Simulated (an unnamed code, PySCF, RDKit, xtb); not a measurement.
# CH2BrClFGa: from the formula to a structure, part 2 of 2

Given the formula CH2BrClFGa and nothing else, which arrangement of the atoms is the most stable in the gas at 298.15 K, and what are its properties?

xtb, the unnamed code and PySCF; isolated molecules. Earlier steps stand in the parts before.

### Step 12. c404a at CCSD(T)/def2-SVP

Contents of input.yaml:

```yaml
crystal:
  periodic: [false, false, false]
  atoms:
    - symbol: C
      position_ang: [0.214975, -0.302839, -1.183232]
    - symbol: Br
      position_ang: [0.814722, 3.448417, -0.906858]
    - symbol: Cl
      position_ang: [1.903209, -0.361225, -1.749662]
    - symbol: F
      position_ang: [-2.055257, 1.709510, -0.177299]
    - symbol: Ga
      position_ang: [-0.386387, 1.522203, -0.753259]
    - symbol: H
      position_ang: [-0.428909, -0.724594, -1.962268]
    - symbol: H
      position_ang: [0.123541, -0.935530, -0.294008]
basis:
  gaussian:
    orbitals: def2-SVP
total_charge: 0
correlation:
  method: ccsd_t
  frozen_orbitals: {Cl: 5, H: 0, F: 1, Br: 9, C: 1, Ga: 9}
```

Command:

```console
$ dft run input.yaml --threads 2 --pin off --max-ram 4350MiB --events-out events.jsonl --progress --plain --runs-dir runs
```

Log (excerpt; [...] marks lines left out):

```text
Warning: RAYON_NUM_THREADS=2 ignored (pool sized by the plan → 2); use --threads N
Functional definition: HF
  name "HF"
[...]
1159 factors; integrals over basis functions are off by at most 1.2e-3 eV
[...]
mean field -138585.43574548 eV, -5092.9208270642 hartree, gradient 1.1e-6 eV, S^2 0.000000; 0 other end points of the search recorded, 0 dependent functions left out
25 core orbitals not correlated: weight in the atoms' cores, before any rotation towards them, 1.000 or more for the frozen orbitals, at most 0.000 for the correlated occupied ones
reference -138585.43574548 eV, -5092.9208270642 hartree; 25, 25 occupied and 70, 70 virtual orbitals, 1159 factors
second order -24.35876999 eV of doubles, -0.00000000 eV of singles
cycle   1  -24.06230046 eV  change    3.0e-1 eV  update   1.2e-1
[...]
cycle   9  -24.76644368 eV  change   -1.9e-5 eV  update   2.9e-5
perturbative correction -0.62942046 eV, -0.0231307752 hartree
Total energy: -138610.83160961 eV, -5093.8541078572 hartree
```

It took 12 s on 2 threads of Intel Xeon 6975P-C (Granite Rapids), shared host.

### Step 13. Free energies and the winner

Energies in kcal/mol from c859c; G adds the thermal terms to the CCSD(T)/def2-SVP + MP2/def2-TZVPP - MP2/def2-SVP energy.

| label | SMILES | spin | PBE0-D3(BJ)/pcseg-1 | HF/def2-SVP | MP2/def2-SVP | CCSD(T)/def2-SVP + MP2/def2-TZVPP - MP2/def2-SVP | G | share at equilibrium | T1 |
| --- | --- | --- | --- | --- | --- | --- | --- | --- | --- |
| c859c | [F][Ga]([Cl])[CH2]Br | singlet | 0.0 | 0.0 | 0.0 | 0.0 | 0.0 | 97.4 % | 0.011 |
| c404a | [F][Ga]([Br])[CH2]Cl | singlet | -0.7 | 1.6 | 1.6 | 2.0 | 2.2 | 2.5 % | 0.011 |
| c711c | F[CH2][Ga]([Cl])[Br] | singlet | -2.2 | -3.1 | 3.1 | 3.3 | 4.2 | 0.1 % | 0.010 |

Lowest found: c859c, `[F][Ga]([Cl])[CH2]Br`, a singlet of point group C1. Bond lengths: C1–Br2 1.969 Å, C1–Ga5 1.953 Å, Cl3–Ga5 2.133 Å, F4–Ga5 1.770 Å, C1–H6 1.092 Å, C1–H7 1.091 Å. Angles: Br2–C1–Ga5 102.7°, C1–Ga5–Cl3 125.1°, C1–Ga5–F4 120.1°, Cl3–Ga5–F4 114.8°, Br2–C1–H6 107.0°, Br2–C1–H7 106.9°, Ga5–C1–H6 113.9°, Ga5–C1–H7 114.5°, H6–C1–H7 111.0°.

```xyz
7

C    -0.0302   -0.2639   -0.6441
Br   -1.2967    0.8570    0.3638
Cl   -0.6907   -3.4089    1.0386
F    -1.9222   -2.5586   -1.8956
Ga   -0.8698   -2.0261   -0.5760
H     0.0356    0.1555   -1.6498
H     0.9297   -0.1993   -0.1291
```

### Step 14. Density, orbitals and dipole (PBE0/def2-TZVPD)

Contents of input.yaml:

```yaml
crystal:
  periodic: [false, false, false]
  atoms:
    - {symbol: C, position_ang: [-0.030175, -0.263853, -0.644131]}
    - {symbol: Br, position_ang: [-1.296715, 0.856995, 0.363837]}
    - {symbol: Cl, position_ang: [-0.690689, -3.408879, 1.038576]}
    - {symbol: F, position_ang: [-1.922166, -2.558600, -1.895618]}
    - {symbol: Ga, position_ang: [-0.869780, -2.026147, -0.575964]}
    - {symbol: H, position_ang: [0.035641, 0.155503, -1.649758]}
    - {symbol: H, position_ang: [0.929721, -0.199277, -0.129105]}
basis:
  gaussian: {orbitals: def2-TZVPD}
hamiltonian: {xc: {name: PBE0}}
output: {forces: true, orbitals: {seedname: orbitals}}
```

Command:

```console
$ dft run input.yaml --threads 2 --pin off --max-ram 4350MiB --events-out events.jsonl --progress --plain --runs-dir runs
```

Log (excerpt; [...] marks lines left out):

```text
Warning: RAYON_NUM_THREADS=2 ignored (pool sized by the plan → 2); use --threads N
[... 2 set-up lines as earlier in the session ...]
[...]
1677 factors; their error is unknown
[...]
mean field -138715.46656329 eV, -5097.6993714806 hartree, gradient 6.6e-5 eV, S^2 0.000000; 0 other end points of the search recorded, 0 dependent functions left out
[...]
reference -138715.46661486 eV, -5097.6993733759 hartree; 50, 50 occupied and 202, 202 virtual orbitals, 1677 factors
[...]
Atom 2 at    -0.690689    -3.408879     1.038576 Å, force    -0.025986     0.116552    -0.162662 eV/Å
Atom 3 at    -1.922166    -2.558600    -1.895618 Å, force     0.356389     0.177629     0.455521 eV/Å
Atom 4 at    -0.869780    -2.026147    -0.575964 Å, force    -0.293225    -0.247645    -0.284741 eV/Å
Atom 5 at     0.035641     0.155503    -1.649758 Å, force    -0.016323    -0.074566     0.156025 eV/Å
Atom 6 at     0.929721    -0.199277    -0.129105 Å, force    -0.153290    -0.022718    -0.075891 eV/Å
Dipole moment:     0.507687     0.348150    -0.058680 e Å
```

Wall time 8.7 s (2 threads of Intel Xeon 6975P-C (Granite Rapids), shared host); peak memory 1.1 GiB.

### Step 15. Frequencies after a tight-binding relaxation (GFN2-xTB)

Contents of start.xyz:

```xyz
7
c859c
C     -0.030175    -0.263853    -0.644131
Br    -1.296715     0.856995     0.363837
Cl    -0.690689    -3.408879     1.038576
F     -1.922166    -2.558600    -1.895618
Ga    -0.869780    -2.026147    -0.575964
H      0.035641     0.155503    -1.649758
H      0.929721    -0.199277    -0.129105
```

Command:

```console
$ xtb start.xyz --gfn 2 --ohess tight
```

Log (excerpt; [...] marks lines left out):

```text
[...]
         ::                     SUMMARY                     ::
         :::::::::::::::::::::::::::::::::::::::::::::::::::::
         :: total energy             -17.838750670128 Eh    ::
         :: gradient norm              0.000286325558 Eh/a0 ::
         :: HOMO-LUMO gap              3.273545698142 eV    ::
         ::.................................................::
         :: SCC energy               -17.888907766036 Eh    ::
         :: -> isotropic ES            0.035924433970 Eh    ::
         :: -> anisotropic ES          0.001006913895 Eh    ::
         :: -> anisotropic XC         -0.007671119362 Eh    ::
         :: -> dispersion             -0.005115527886 Eh    ::
         :: repulsion energy           0.050157095908 Eh    ::
         :: add. restraining           0.000000000000 Eh    ::
         :: total charge               0.000000000000 e     ::
         :::::::::::::::::::::::::::::::::::::::::::::::::::::
[...]
          | TOTAL ENERGY              -17.838750670127 Eh   |
          | TOTAL ENTHALPY            -17.802010905720 Eh   |
          | TOTAL FREE ENERGY         -17.846340857178 Eh   |
          | GRADIENT NORM               0.000286446081 Eh/α |
[...]
```

### Step 16. Electronic excitations (TD-PBE0/def2-SVPD)

An in-house driver calls PySCF's response routines at TD-PBE0/def2-SVPD; it has no typed input.

Log:

```text
coarse grid: 36488 points
cycle   1  E = -5096.7260341722  dE = -1.301e+00  |g| = 7.876e-01  |ddm| = 3.434e+00
cycle   2  E = -5096.4676603418  dE =  2.584e-01  |g| = 1.487e+00  |ddm| = 2.036e+00
cycle   3  E = -5096.8271784165  dE = -3.595e-01  |g| = 1.779e-01  |ddm| = 1.265e+00
cycle   4  E = -5096.8323190929  dE = -5.141e-03  |g| = 4.875e-02  |ddm| = 1.981e-01
cycle   5  E = -5096.8326741995  dE = -3.551e-04  |g| = 6.880e-03  |ddm| = 4.025e-02
cycle   6  E = -5096.8326833320  dE = -9.133e-06  |g| = 2.350e-03  |ddm| = 1.049e-02
final grid: 71672 points
cycle   7  E = -5096.8326100494  dE =  2.070e-06  |g| = 3.724e-03  |ddm| = 6.440e-03
cycle   8  E = -5096.8326036026  dE =  6.447e-06  |g| = 6.250e-03  |ddm| = 1.043e-02
cycle   9  E = -5096.8326136814  dE = -1.008e-05  |g| = 3.237e-04  |ddm| = 6.430e-03
cycle  10  E = -5096.8326137011  dE = -1.970e-08  |g| = 6.757e-05  |ddm| = 3.490e-04
cycle  11  E = -5096.8326137020  dE = -8.549e-10  |g| = 8.007e-06  |ddm| = 5.980e-05
converged SCF energy = -5096.8326137020

Static polarisability (au): isotropic 73.266, principal 61.522 69.009 89.267

Singlet excitations
state   eV       nm        f      main configurations
  1   5.2251    237.3   0.05570   H->L 0.93
  2   5.4781    226.3   0.00166   H-1->L 0.95
  3   5.8023    213.7   0.00029   H->L+1 0.97
  4   6.1804    200.6   0.00593   H-1->L+1 0.98
  5   6.3675    194.7   0.01441   H-2->L 0.94
  6   6.6268    187.1   0.01282   H-3->L 0.76, H->L+2 0.09, H-3->L+1 0.09
  7   6.7498    183.7   0.02524   H->L+2 0.60, H-2->L+1 0.22, H-3->L 0.10
  8   6.8475    181.1   0.05267   H-2->L+1 0.75, H->L+2 0.19

Triplet excitations (Tamm-Dancoff, eV): 4.5302 4.9320 5.4809
```

The roots found:

| excited state | energy (eV) | strength |
| --- | --- | --- |
| 1 | 5.225 | 0.0557 |
| 2 | 5.478 | 0.0017 |
| 3 | 5.802 | 0.0003 |
| 4 | 6.180 | 0.0059 |
| 5 | 6.367 | 0.0144 |
| 6 | 6.627 | 0.0128 |
| 7 | 6.750 | 0.0252 |
| 8 | 6.848 | 0.0527 |

### Step 17. NMR shieldings (GIAO PBE0/pcSseg-1)

An in-house driver calls PySCF's response routines at GIAO PBE0/pcSseg-1; it has no typed input.

Log:

```text
coarse grid: 36488 points
cycle   1  E = -5096.9501368879  dE = -1.445e+00  |g| = 1.361e+00  |ddm| = 2.813e+00
cycle   2  E = -5096.6027759090  dE =  3.474e-01  |g| = 1.950e+00  |ddm| = 1.774e+00
cycle   3  E = -5097.0903627522  dE = -4.876e-01  |g| = 4.010e-01  |ddm| = 1.318e+00
cycle   4  E = -5097.1126546696  dE = -2.229e-02  |g| = 1.259e-01  |ddm| = 2.539e-01
cycle   5  E = -5097.1144683269  dE = -1.814e-03  |g| = 2.418e-02  |ddm| = 8.305e-02
cycle   6  E = -5097.1145474841  dE = -7.916e-05  |g| = 7.006e-03  |ddm| = 2.150e-02
cycle   7  E = -5097.1145584525  dE = -1.097e-05  |g| = 2.953e-03  |ddm| = 7.280e-03
cycle   8  E = -5097.1145602807  dE = -1.828e-06  |g| = 4.606e-04  |ddm| = 2.400e-03
final grid: 71672 points
cycle   9  E = -5097.1145112595  dE = -3.420e-08  |g| = 6.556e-04  |ddm| = 1.146e-03
cycle  10  E = -5097.1145111509  dE =  1.085e-07  |g| = 9.990e-04  |ddm| = 1.241e-03
cycle  11  E = -5097.1145113294  dE = -1.785e-07  |g| = 1.112e-04  |ddm| = 7.371e-04
cycle  12  E = -5097.1145113313  dE = -1.864e-09  |g| = 9.058e-06  |ddm| = 7.682e-05
cycle  13  E = -5097.1145113313  dE = -3.638e-12  |g| = 5.908e-06  |ddm| = 9.058e-06
converged SCF energy = -5097.1145113313

GIAO shielding tensors (ppm)
atom      isotropic    diamagn.    paramagn.     s11        s22        s33       span
  0 C      164.882     251.795     -86.913    151.370    157.643    185.634     34.264
  1 Br    2506.267    3122.560    -616.294   2073.975   2394.459   3050.365    976.390
  2 Cl     926.782    1147.771    -220.989    808.340    906.125   1065.882    257.541
  3 F      309.976     474.972    -164.996    197.420    339.763    392.744    195.324
  4 Ga    1466.667    2637.492   -1170.826   1192.539   1484.789   1722.673    530.135
  5 H       28.577      28.929      -0.352     21.652     26.967     37.111     15.460
  6 H       28.609      29.814      -1.206     22.240     26.828     36.758     14.518
```

Isotropic shieldings, averaged over atoms that the bond graph makes equivalent (absolute, not shifts; non-relativistic, which misses 10 ppm and more beside bromine and heavier atoms):

| atoms | shielding (ppm) |
| --- | --- |
| C1 | 164.9 |
| Br2 | 2506.3 |
| Cl3 | 926.8 |
| F4 | 310.0 |
| Ga5 | 1466.7 |
| H6, H7 | 28.59 |

### Step 18. The cation at the same geometry (PBE0/def2-TZVPD)

input.yaml: that of step 14 with these lines changed.

```diff
@@ -1 +1,4 @@
+basis:
+  gaussian:
+    orbitals: def2-TZVPD
 crystal:
@@ -10,5 +13,7 @@
     - {symbol: H, position_ang: [0.929721, -0.199277, -0.129105]}
-basis:
-  gaussian: {orbitals: def2-TZVPD}
-hamiltonian: {xc: {name: PBE0}}
-output: {forces: true, orbitals: {seedname: orbitals}}
+total_charge: 1
+magnetization:
+  spin_polarized: true
+  initial_magnetization: 1
+hamiltonian:
+  xc: pbe0
```

Command:

```console
$ dft run input.yaml --threads 2 --pin off --max-ram 4350MiB --events-out events.jsonl --progress --plain --runs-dir runs
```

Log (excerpt; [...] marks lines left out):

```text
Warning: RAYON_NUM_THREADS=2 ignored (pool sized by the plan → 2); use --threads N
[... 2 set-up lines as earlier in the session ...]
[...]
1677 factors; their error is unknown
[...]
mean field -138705.07423734 eV, -5097.3174605463 hartree, gradient 1.3e-5 eV, S^2 0.755761; 6 other end points of the search recorded, 0 dependent functions left out
reference -138705.07428166 eV, -5097.3174621749 hartree; 50, 49 occupied and 202, 203 virtual orbitals, 1677 factors
Total energy: -138705.07428166 eV, -5097.3174621749 hartree
```

Wall time 29 s (2 threads of Intel Xeon 6975P-C (Granite Rapids), shared host); peak memory 1.4 GiB.

Difference from the parent: 10.39 eV.

### Step 19. The anion at the same geometry (PBE0/def2-TZVPD)

input.yaml: that of step 18 with these lines changed.

```diff
@@ -1,4 +1 @@
-basis:
-  gaussian:
-    orbitals: def2-TZVPD
 crystal:
@@ -13,7 +10,7 @@
     - {symbol: H, position_ang: [0.929721, -0.199277, -0.129105]}
-total_charge: 1
-magnetization:
-  spin_polarized: true
-  initial_magnetization: 1
-hamiltonian:
-  xc: pbe0
+basis:
+  gaussian: {orbitals: def2-TZVPD}
+magnetization: {spin_polarized: true, initial_magnetization: 1}
+hamiltonian: {xc: pbe0}
+scf: {lower_state_search: off}
+total_charge: -1
```

Command:

```console
$ dft run input.yaml --threads 2 --pin off --max-ram 4350MiB --events-out events.jsonl --progress --plain --runs-dir runs
```

Log (excerpt; [...] marks lines left out):

```text
Warning: RAYON_NUM_THREADS=2 ignored (pool sized by the plan → 2); use --threads N
[... 2 set-up lines as earlier in the session ...]
[...]
1677 factors; their error is unknown
[...]
mean field -138715.87810554 eV, -5097.7144953793 hartree, gradient 9.3e-6 eV, S^2 0.753464; 0 other end points of the search recorded, 0 dependent functions left out
reference -138715.87814940 eV, -5097.7144969911 hartree; 51, 50 occupied and 201, 202 virtual orbitals, 1677 factors
Total energy: -138715.87814940 eV, -5097.7144969911 hartree
Checks for a lower state left out: stability, starts, cluster_reference, orbital_swaps, neighbouring_geometries, increment
```

Wall time 9.3 s (2 threads of Intel Xeon 6975P-C (Granite Rapids), shared host); peak memory 1.2 GiB.

Parent less the species with the added electron: 0.41 eV.

### Step 20. The triplet at the same geometry (PBE0/def2-TZVPD)

input.yaml: that of step 19 with these lines changed.

```diff
@@ -12,5 +12,3 @@
   gaussian: {orbitals: def2-TZVPD}
-magnetization: {spin_polarized: true, initial_magnetization: 1}
-hamiltonian: {xc: pbe0}
-scf: {lower_state_search: off}
-total_charge: -1
+magnetization: {spin_polarized: true, initial_magnetization: 2}
+hamiltonian: {xc: {name: PBE0}}
```

Command:

```console
$ dft run input.yaml --threads 2 --pin off --max-ram 4350MiB --events-out events.jsonl --progress --plain --runs-dir runs
```

Log (excerpt; [...] marks lines left out):

```text
Warning: RAYON_NUM_THREADS=2 ignored (pool sized by the plan → 2); use --threads N
[... 2 set-up lines as earlier in the session ...]
[...]
1677 factors; their error is unknown
[...]
mean field -138710.89261731 eV, -5097.5312820661 hartree, gradient 1.4e-5 eV, S^2 2.007779; 6 other end points of the search recorded, 0 dependent functions left out
reference -138710.89267986 eV, -5097.5312843649 hartree; 51, 49 occupied and 201, 203 virtual orbitals, 1677 factors
Total energy: -138710.89267986 eV, -5097.5312843649 hartree
```

Run time: 26 s. Hardware: 2 threads of Intel Xeon 6975P-C (Granite Rapids), shared host; peak memory 1.4 GiB.

It lies 4.57 eV above the singlet.

### Step 21. Outcome

The summary covers parts 1 to 2.

```
                                                      quantity                                                                                value
                                        lowest structure found                                                    [F][Ga]([Cl])[CH2]Br, singlet, C1
                                                 next finalist                              [F][Ga]([Br])[CH2]Cl, singlet, 2.2 kcal/mol higher in G
                     share at equilibrium, among the finalists                                                                               97.4 %
                                                        funnel  31 starts, 22 minima at GFN2-xTB, 11 screening runs, 1 rescued, 6 relaxed, 3 ranked
harmonic wavenumbers, lowest and highest (PBE0-D3(BJ)/pcseg-1)                                                                     31 and 3237 cm⁻¹
                           rotational constants, same geometry                                                       0.09302, 0.02596, 0.02216 cm⁻¹
                               dipole moment (PBE0/def2-TZVPD)                                                                               2.97 D
                                 HOMO energy (PBE0/def2-TZVPD)                                                                             -8.32 eV
                                 LUMO energy (PBE0/def2-TZVPD)                                                                             -1.88 eV
                               HOMO–LUMO gap (PBE0/def2-TZVPD)                                                                              6.44 eV
                         lowest excitation (TD-PBE0/def2-SVPD)                                                                  5.23 eV (f = 0.056)
           lowest triplet excitation, same level, Tamm-Dancoff                                                                              4.53 eV
                                    vertical ionisation energy                                                                             10.39 eV
                                    vertical electron affinity                                                                              0.41 eV
                                 vertical triplet less singlet                                                                             +4.57 eV
```

The lowest structure found is `[F][Ga]([Cl])[CH2]Br`. The margin, 2.2 kcal/mol, is modest. MP2/def2-SVP already puts its bonding pattern lowest among the structures in one piece; PBE0-D3(BJ)/pcseg-1 and HF/def2-SVP favour the singlet F[CH2][Ga]([Cl])[Br]. 2 minima inside the window were never screened. Lowest found is not proven lowest: the search is finite, and each finalist counts with one conformer. Patterns outside the rules of the enumeration were met only by chance. The lowest isomer need not be the one that is made and kept in a bottle, which depends on barriers.
